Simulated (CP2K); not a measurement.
# UBLYP-D3(BJ)/DZVP-MOLOPT-SR-GTH (core potential) run of CH6ClSi2 (SMILES C[Si]([SiH3])Cl)

What is the vertical doublet–quartet gap of CH6ClSi2 at UBLYP-D3(BJ)/DZVP-MOLOPT-SR-GTH (core potential)? 

The calculation is run with CP2K 2026.2.

1 further run of the same task is left out (set aside as unsound or not needed).

## (1) The structure to begin with

CH6ClSi2: 10 atoms, total charge 0, spin state doublet. SMILES: `C[Si]([SiH3])Cl`. Geometry: relaxed at PBE0-D4/def2-TZVP.

Bond lengths: C1–Si2 1.872 Å, Si2–Si3 2.338 Å, Si2–Cl4 2.073 Å, C1–H5 1.093 Å, C1–H6 1.094 Å, C1–H7 1.092 Å, Si3–H8 1.485 Å, Si3–H9 1.490 Å, Si3–H10 1.489 Å. Some angles: C1–Si2–Si3 115.2°, C1–Si2–Cl4 108.2°, Si3–Si2–Cl4 108.6°, Si2–C1–H5 110.0°, Si2–C1–H6 110.4°, Si2–C1–H7 110.6°, Si2–Si3–H8 109.0°, Si2–Si3–H9 112.4°, Si2–Si3–H10 108.4°, H5–C1–H6 108.7°.

## (2) A single-point energy at UBLYP-D3(BJ)/DZVP-MOLOPT-SR-GTH (core potential)

The input, molecule.xyz:

```xyz
10

C     -0.817600     1.375900    -0.759000
Si    -0.393400    -0.447400    -0.745400
Si     1.253500    -1.073900     0.791400
Cl    -2.123100    -1.512600    -0.330000
H      0.078700     1.966200    -0.965000
H     -1.223500     1.680800     0.209700
H     -1.561600     1.592100    -1.528300
H      1.490500    -2.535600     0.676400
H      0.871400    -0.750900     2.195100
H      2.508200    -0.345800     0.457800
```

The input, gas.inp:

```
&FORCE_EVAL
   METHOD QS
   &DFT
      BASIS_SET_FILE_NAME BASIS_MOLOPT
      POTENTIAL_FILE_NAME GTH_POTENTIALS
      CHARGE 0
      MULTIPLICITY 2
      UKS T
      &QS
         METHOD GPW
         EPS_DEFAULT 1.0E-10
      &END QS
      &MGRID
         CUTOFF 400
         REL_CUTOFF 50
         NGRIDS 4
      &END MGRID
      &POISSON
         PERIODIC NONE
         POISSON_SOLVER MULTIPOLE
      &END POISSON
      &SCF
         SCF_GUESS ATOMIC
         EPS_SCF 1.0E-05
         MAX_SCF 40
         &OT ON
            MINIMIZER DIIS
            PRECONDITIONER FULL_ALL
         &END OT
         &OUTER_SCF
            EPS_SCF 1.0E-05
            MAX_SCF 2
         &END OUTER_SCF
      &END SCF
      &XC
         &XC_FUNCTIONAL BLYP
         &END XC_FUNCTIONAL
         &VDW_POTENTIAL
            POTENTIAL_TYPE PAIR_POTENTIAL
            &PAIR_POTENTIAL
               TYPE DFTD3(BJ)
               PARAMETER_FILE_NAME dftd3.dat
               REFERENCE_FUNCTIONAL BLYP
               R_CUTOFF 15
            &END PAIR_POTENTIAL
         &END VDW_POTENTIAL
      &END XC
      &PRINT
         &MOMENTS
            PERIODIC F
            REFERENCE COM
            MAX_MOMENT 1
         &END MOMENTS
         &MO_CUBES
            NLUMO 2
            NHOMO -1
            WRITE_CUBE F
         &END MO_CUBES
         &HIRSHFELD OFF
         &END HIRSHFELD
      &END PRINT
   &END DFT
   &SUBSYS
      &CELL
         ABC [angstrom] 11.6 11.5 10.7
         PERIODIC NONE
      &END CELL
      &TOPOLOGY
         COORD_FILE_NAME molecule.xyz
         COORD_FILE_FORMAT XYZ
         &CENTER_COORDINATES
         &END CENTER_COORDINATES
      &END TOPOLOGY
      &KIND C
         BASIS_SET DZVP-MOLOPT-SR-GTH-q4
         POTENTIAL GTH-BLYP-q4
      &END KIND
      &KIND Si
         BASIS_SET DZVP-MOLOPT-SR-GTH-q4
         POTENTIAL GTH-BLYP-q4
      &END KIND
      &KIND Cl
         BASIS_SET DZVP-MOLOPT-SR-GTH-q7
         POTENTIAL GTH-BLYP-q7
      &END KIND
      &KIND H
         BASIS_SET DZVP-MOLOPT-SR-GTH-q1
         POTENTIAL GTH-BLYP-q1
      &END KIND
   &END SUBSYS
&END FORCE_EVAL

&GLOBAL
   PROJECT_NAME gas
   RUN_TYPE ENERGY
   PRINT_LEVEL MEDIUM
&END GLOBAL
```

The run is started by

```sh
$ OMP_NUM_THREADS=1 cp2k.psmp -i gas.inp > gas.out 2>&1
```

Standard output:

```text
CP2K| version string:                                       CP2K version 2026.2
[...]
 GLOBAL| Method name                                                        CP2K
[...]
 GLOBAL| Run type                                                         ENERGY
[...]
 DFT| Spin unrestricted (spin-polarized) Kohn-Sham calculation               UKS
 DFT| Multiplicity                                                             2
[...]
 DFT| Charge                                                                   0
[...]
 FUNCTIONAL| BECKE88:
 FUNCTIONAL| LYP:
[...]
 QS| Method:                                                                 GPW
[...]
 QS| Density cutoff [a.u.]:                                                200.0
[...]
 QS| Relative density cutoff [a.u.]:                                        25.0
[...]
                             - Atoms:                                         10
[...]
                             - Spherical basis functions:                     82
[...]
 Number of electrons:                                                         13
[...]
     1 OT DIIS     0.15E+00    5.1     0.08162065       -29.7743555955 -2.98E+01
[...]
    30 OT DIIS     0.15E+00    5.7     0.00000674       -31.9574613992 -3.49E-08
  *** SCF run converged in    30 steps ***
[...]
  Overlap energy of the core charge distribution:               0.00000087658882
  Self energy of the core charge distribution:                -76.04358546460168
  Core Hamiltonian energy:                                     19.37124040171175
  Hartree energy:                                              33.80306524059323
  Exchange-correlation energy:                                 -9.06669569664167
  Dispersion energy:                                           -0.02148675681047
  Total energy:                                               -31.95746139916001
[...]
                     Mulliken Population Analysis
 #  Atom  Element  Kind  Atomic population (alpha,beta) Net charge  Spin moment
       1     C        1         2.187145     2.157434    -0.344579     0.029711
       2     Si       2         2.228802     1.437504     0.333694     0.791298
       3     Si       2         2.109384     2.042328    -0.151712     0.067057
       4     Cl       3         3.622262     3.553554    -0.175816     0.068708
       5     H        4         0.463616     0.465815     0.070569    -0.002200
       6     H        4         0.470417     0.451475     0.078108     0.018941
       7     H        4         0.464436     0.463091     0.072473     0.001346
       8     H        4         0.479223     0.481183     0.039594    -0.001960
       9     H        4         0.494167     0.465493     0.040341     0.028674
      10     H        4         0.480549     0.482124     0.037327    -0.001575
 # Total charge and spin       13.000000    12.000000     0.000000     1.000000
[...]
  Dipole moment [Debye]
    X=  0.8058814E+00 Y=  0.1413025E+01 Z= -0.2032078E+00  Total=      1.6393228
[...]
 HOMO - LUMO gap [eV] :    3.694895
 ENERGY| Total FORCE_EVAL ( QS ) energy [hartree]            -31.957461399160007
[...]
```

Wall time 3 min (1 thread of AMD EPYC 7R43 (Zen 3), shared host); peak memory 1.5 GiB.

## (3) The quartet, same level

molecule.xyz is that of step 2.

The input, job.inp:

```
&GLOBAL
   PROJECT_NAME job
   RUN_TYPE ENERGY
   PRINT_LEVEL MEDIUM
&END GLOBAL

&FORCE_EVAL
   METHOD Quickstep
   &DFT
      BASIS_SET_FILE_NAME BASIS_MOLOPT
      POTENTIAL_FILE_NAME GTH_POTENTIALS
      MULTIPLICITY 4
      SPIN_POLARIZED T
      &QS
         METHOD GPW
         EPS_DEFAULT 1.0E-10
      &END QS
      &MGRID
         CUTOFF 400
         REL_CUTOFF 50
         NGRIDS 4
      &END MGRID
      &POISSON
         PERIODIC NONE
         POISSON_SOLVER MULTIPOLE
      &END POISSON
      &SCF
         SCF_GUESS ATOMIC
         EPS_SCF 1.0E-05
         MAX_SCF 40
         &OT
            MINIMIZER DIIS
            PRECONDITIONER FULL_ALL
         &END OT
         &OUTER_SCF
            EPS_SCF 1.0E-05
            MAX_SCF 2
         &END OUTER_SCF
      &END SCF
      &XC
         &XC_FUNCTIONAL BLYP
         &END XC_FUNCTIONAL
         &VDW_POTENTIAL
            POTENTIAL_TYPE PAIR_POTENTIAL
            &PAIR_POTENTIAL
               TYPE DFTD3(BJ)
               PARAMETER_FILE_NAME dftd3.dat
               REFERENCE_FUNCTIONAL BLYP
               R_CUTOFF 15
            &END PAIR_POTENTIAL
         &END VDW_POTENTIAL
      &END XC
      &PRINT
         &MOMENTS
            PERIODIC F
            REFERENCE COM
            MAX_MOMENT 1
         &END MOMENTS
         &MO_CUBES
            NLUMO 2
            NHOMO -1
            WRITE_CUBE F
         &END MO_CUBES
         &HIRSHFELD OFF
         &END HIRSHFELD
      &END PRINT
   &END DFT
   &SUBSYS
      &CELL
         ABC 11.6 11.5 10.7
         PERIODIC NONE
      &END CELL
      &TOPOLOGY
         COORD_FILE_NAME molecule.xyz
         COORD_FILE_FORMAT XYZ
         &CENTER_COORDINATES
         &END CENTER_COORDINATES
      &END TOPOLOGY
      &KIND C
         BASIS_SET DZVP-MOLOPT-SR-GTH-q4
         POTENTIAL GTH-BLYP-q4
      &END KIND
      &KIND Si
         BASIS_SET DZVP-MOLOPT-SR-GTH-q4
         POTENTIAL GTH-BLYP-q4
      &END KIND
      &KIND Cl
         BASIS_SET DZVP-MOLOPT-SR-GTH-q7
         POTENTIAL GTH-BLYP-q7
      &END KIND
      &KIND H
         BASIS_SET DZVP-MOLOPT-SR-GTH-q1
         POTENTIAL GTH-BLYP-q1
      &END KIND
   &END SUBSYS
&END FORCE_EVAL
```

The run is started by

```sh
$ OMP_NUM_THREADS=1 cp2k.psmp job.inp > job.out
```

Standard output, shortened:

```text
CP2K| version string:                                       CP2K version 2026.2
[...]
 GLOBAL| Method name                                                        CP2K
[...]
 GLOBAL| Run type                                                         ENERGY
[...]
 DFT| Spin unrestricted (spin-polarized) Kohn-Sham calculation               UKS
 DFT| Multiplicity                                                             4
[...]
 DFT| Charge                                                                   0
[...]
 FUNCTIONAL| BECKE88:
 FUNCTIONAL| LYP:
[...]
 QS| Method:                                                                 GPW
[...]
 QS| Density cutoff [a.u.]:                                                200.0
[...]
 QS| Relative density cutoff [a.u.]:                                        25.0
[...]
                             - Atoms:                                         10
[...]
                             - Spherical basis functions:                     82
[...]
 Number of electrons:                                                         14
[...]
     1 OT DIIS     0.15E+00    5.6     0.08589981       -29.5758643390 -2.96E+01
[...]
    36 OT DIIS     0.15E+00    5.6     0.00000915       -31.7484463679 -9.62E-08
  *** SCF run converged in    36 steps ***
[...]
  Overlap energy of the core charge distribution:               0.00000087658882
  Self energy of the core charge distribution:                -76.04358546460168
  Core Hamiltonian energy:                                     19.51092357006495
  Hartree energy:                                              33.84832566773171
  Exchange-correlation energy:                                 -9.04262426084615
  Dispersion energy:                                           -0.02148675681047
  Total energy:                                               -31.74844636787281
[...]
                     Mulliken Population Analysis
 #  Atom  Element  Kind  Atomic population (alpha,beta) Net charge  Spin moment
       1     C        1         2.239396     2.055146    -0.294542     0.184251
       2     Si       2         2.780576     1.148184     0.071240     1.632392
       3     Si       2         2.324507     1.766685    -0.091192     0.557822
[...]
  Dipole moment [Debye]
    X=  0.3768037E-01 Y=  0.1487790E+01 Z=  0.1060628E+00  Total=      1.4920418
[...]
 HOMO - LUMO gap [eV] :    1.242023
 ENERGY| Total FORCE_EVAL ( QS ) energy [hartree]            -31.748446367872813
[...]
```

It took 3.5 min on 1 thread of AMD EPYC 7R43 (Zen 3), shared host; peak memory 1.5 GiB.

## (4) What came out

Level: UBLYP-D3(BJ)/DZVP-MOLOPT-SR-GTH (core potential).

| quantity | value |
| --- | --- |
| doublet: total energy | -31.95746 Eh |
| doublet: dipole moment | 1.64 D |
| doublet: HOMO energy (highest over α and β) | -4.51 eV |
| doublet: LUMO energy (lowest over α and β) | -2.99 eV |
| doublet: dispersion energy | -56.41 kJ/mol |
| doublet: ⟨S²⟩ | 0.753 |
| quartet: total energy | -31.74845 Eh |
| quartet: dipole moment | 1.49 D |
| quartet: HOMO energy (highest over α and β) | -1.15 eV |
| quartet: dispersion energy | -56.41 kJ/mol |
| quartet: ⟨S²⟩ | 3.753 |
| vertical energy of the quartet above the doublet | 5.688 eV |

**Reading.** At this shape the quartet lies 5.69 eV (131 kcal/mol) above the doublet.
